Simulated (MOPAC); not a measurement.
# CH5GaOS (SMILES C[O][GaH][SH]) at PM6-D3

Wanted: a geometry optimisation of CH5GaOS. 

The calculation is run with MOPAC 23.2.5.

3 further runs of the same task are left out: 1 that didn't finish, 2 set aside as unsound or not needed.

### Step 1. The molecule

CH5GaOS has 9 atoms, charge 0, and is taken as a singlet. As SMILES, `C[O][GaH][SH]`. All atoms were displaced at random from a relaxed shape. The run starts from this shape.

Bond lengths: C1–O2 1.418 Å, O2–Ga3 1.758 Å, Ga3–S4 2.184 Å, C1–H5 1.081 Å, C1–H6 1.087 Å, C1–H7 1.097 Å, Ga3–H8 1.552 Å, S4–H9 1.356 Å. Some angles: C1–O2–Ga3 125.6°, O2–Ga3–S4 117.7°, O2–C1–H5 111.8°, O2–C1–H6 110.1°, O2–C1–H7 112.4°, O2–Ga3–H8 117.8°, S4–Ga3–H8 124.5°, Ga3–S4–H9 94.0°, H5–C1–H6 108.0°, H5–C1–H7 107.9°.

### Step 2. A geometry optimisation at PM6-D3

ch5gaos.mop reads:

```
PM6-D3 DISP EF CYCLES=300 BONDS GNORM=0.01 PRECISE CHARGE=0 AUX(PRECISION=6) T=10M THREADS=1
PM6-D3 optimise

C      0.322092     1.309472    -0.038315
O     -0.875878     0.595051    -0.294913
Ga    -1.066176    -1.150428    -0.205766
S      0.660999    -2.328407     0.425821
H      1.121652     1.002873    -0.698438
H      0.160179     2.375137    -0.180424
H      0.671218     1.184365     0.993750
H     -2.468851    -1.741556    -0.509568
H      1.476230    -1.250582     0.536120
```

Run with:

```
$ mopac ch5gaos.mop
```

ch5gaos.out:

```text
MOPAC v23.2.5
PM6-D3 CALCULATION RESULTS
[...]
 *  GNORM      - EXIT WHEN GRADIENT NORM DROPS BELOW 0.010
[...]
           Empirical Formula: C H5 O Ga S  =     9 atoms
      MOLECULAR POINT GROUP   :   Cs
[...]
 CYCLE:     1 TIME:   0.008 TIME LEFT: 10.00M  GRAD.:    88.437 HEAT: -55.72652
[...]
 CYCLE:    44 TIME:   0.000 TIME LEFT: 10.00M  GRAD.:     0.009 HEAT: -60.65342
[...]
     SCF FIELD WAS ACHIEVED
[...]
                              SUM =        -60.65342 KCAL/MOL = FINAL HEAT OF FORMATION
          TOTAL ENERGY            =       -717.05116 EV
          ELECTRONIC ENERGY       =      -2004.63047 EV
          CORE-CORE REPULSION     =       1287.57931 EV
          COSMO AREA              =        123.93 SQUARE ANGSTROMS
          COSMO VOLUME            =        113.05 CUBIC ANGSTROMS
          GRADIENT NORM           =          0.00894          =       0.00298 PER ATOM
          IONIZATION POTENTIAL    =          9.631121 EV
          HOMO LUMO ENERGIES (EV) =         -9.631 -0.361
          NO. OF FILLED LEVELS    =         12
          MOLECULAR WEIGHT        =        134.8449         POINT GROUP:  Cs
[...]
                             CARTESIAN COORDINATES
   1    C        0.337072588     1.296533048    -0.030098413
   2    O       -0.878623434     0.619906825    -0.312397734
   3   Ga       -1.097910458    -1.163919649    -0.200720067
   4    S        0.690694710    -2.317635560     0.426077939
   5    H        1.137108940     1.001996741    -0.720000834
   6    H        0.078543609     2.355575750    -0.205214205
   7    H        0.642234585     1.168211203     1.015432798
   8    H       -2.459827702    -1.613493146    -0.547648166
   9    H        1.618077185    -1.344945395     0.596748122
           Empirical Formula: C H5 O Ga S  =     9 atoms
      MOLECULAR POINT GROUP   :   Cs
[...]
              NET ATOMIC CHARGES AND DIPOLE CONTRIBUTIONS
  ATOM NO.   TYPE          CHARGE      No. of ELECS.   s-Pop       p-Pop       d-Pop
    1          C          -0.154575        4.1546     1.09090     3.06368
    2          O          -0.476377        6.4764     1.79886     4.67752
    3         Ga           0.161754        2.8382     1.26413     1.57411
    4          S          -0.298221        6.2982     1.92136     4.27201     0.10485
    5          H           0.124485        0.8755     0.87551
    6          H           0.152387        0.8476     0.84761
    7          H           0.124402        0.8756     0.87560
    8          H           0.167893        0.8321     0.83211
    9          H           0.198252        0.8017     0.80175
 DIPOLE           X         Y         Z       TOTAL
 POINT-CHG.     0.596     0.474     0.124     0.771
 HYBRID         0.309     0.232     0.066     0.392
 SUM            0.905     0.705     0.190     1.163
[...]
 * JOB ENDED NORMALLY *
[...]
```

Wall time 0.22 s (1 thread of Arm Neoverse N1, shared host).

Step by step:

| step | energy from the first frame kept (eV) | largest force (eV/Å) |
| --- | --- | --- |
| 0 | 0.0000 | 2.8530 |
| 2 | -0.1155 | 1.4951 |
| 4 | -0.1764 | 0.3942 |
| 6 | -0.2011 | 0.2490 |
| 8 | -0.2094 | 0.0717 |
| 10 | -0.2110 | 0.0672 |
| 12 | -0.2118 | 0.0383 |
| 14 | -0.2122 | 0.0206 |
| 16 | -0.2126 | 0.0354 |
| 18 | -0.2131 | 0.0409 |
| 20 | -0.2134 | 0.0288 |
| 22 | -0.2136 | 0.0185 |
| 24 | -0.2136 | 0.0062 |
| 26 | -0.2136 | 0.0020 |
| 28 | -0.2136 | 0.0034 |
| 30 | -0.2136 | 0.0021 |
| 32 | -0.2136 | 0.0007 |
| 34 | -0.2136 | 0.0010 |
| 36 | -0.2136 | 0.0006 |
| 38 | -0.2136 | 0.0005 |
| 40 | -0.2137 | 0.0006 |
| 42 | -0.2136 | 0.0003 |
| 43 | -0.2136 | 0.0002 |

After the run. Bond lengths: C1–O2 1.420 Å, O2–Ga3 1.801 Å, Ga3–S4 2.219 Å, C1–H5 1.097 Å, C1–H6 1.104 Å, C1–H7 1.097 Å, Ga3–H8 1.476 Å, S4–H9 1.355 Å. Some angles: C1–O2–Ga3 124.3°, O2–Ga3–S4 115.8°, O2–C1–H5 111.8°, O2–C1–H6 103.0°, O2–C1–H7 111.8°, O2–Ga3–H8 113.6°, S4–Ga3–H8 130.7°, Ga3–S4–H9 102.4°, H5–C1–H6 109.2°, H5–C1–H7 111.4°.

### Step 3. Summary of results

At PM6-D3:

| quantity | value |
| --- | --- |
| total energy at the end | -26.35114 Eh |
| dipole moment | 1.16 D |
| HOMO energy | -9.63 eV |
| LUMO energy | -0.36 eV |
| HOMO–LUMO gap | 9.27 eV |
| dispersion energy | -7.25 kJ/mol |
| heat of formation | -60.7 kcal/mol |

**Reading.** At the final geometry: Bond lengths: C1–O2 1.420 Å, O2–Ga3 1.801 Å, Ga3–S4 2.219 Å, C1–H5 1.097 Å, C1–H6 1.104 Å, C1–H7 1.097 Å, Ga3–H8 1.476 Å, S4–H9 1.355 Å. Some angles: C1–O2–Ga3 124.3°, O2–Ga3–S4 115.8°, O2–C1–H5 111.8°, O2–C1–H6 103.0°, O2–C1–H7 111.8°, O2–Ga3–H8 113.6°, S4–Ga3–H8 130.7°, Ga3–S4–H9 102.4°, H5–C1–H6 109.2°, H5–C1–H7 111.4°. The optimisation took 43 steps and changed the energy by -0.214 eV.
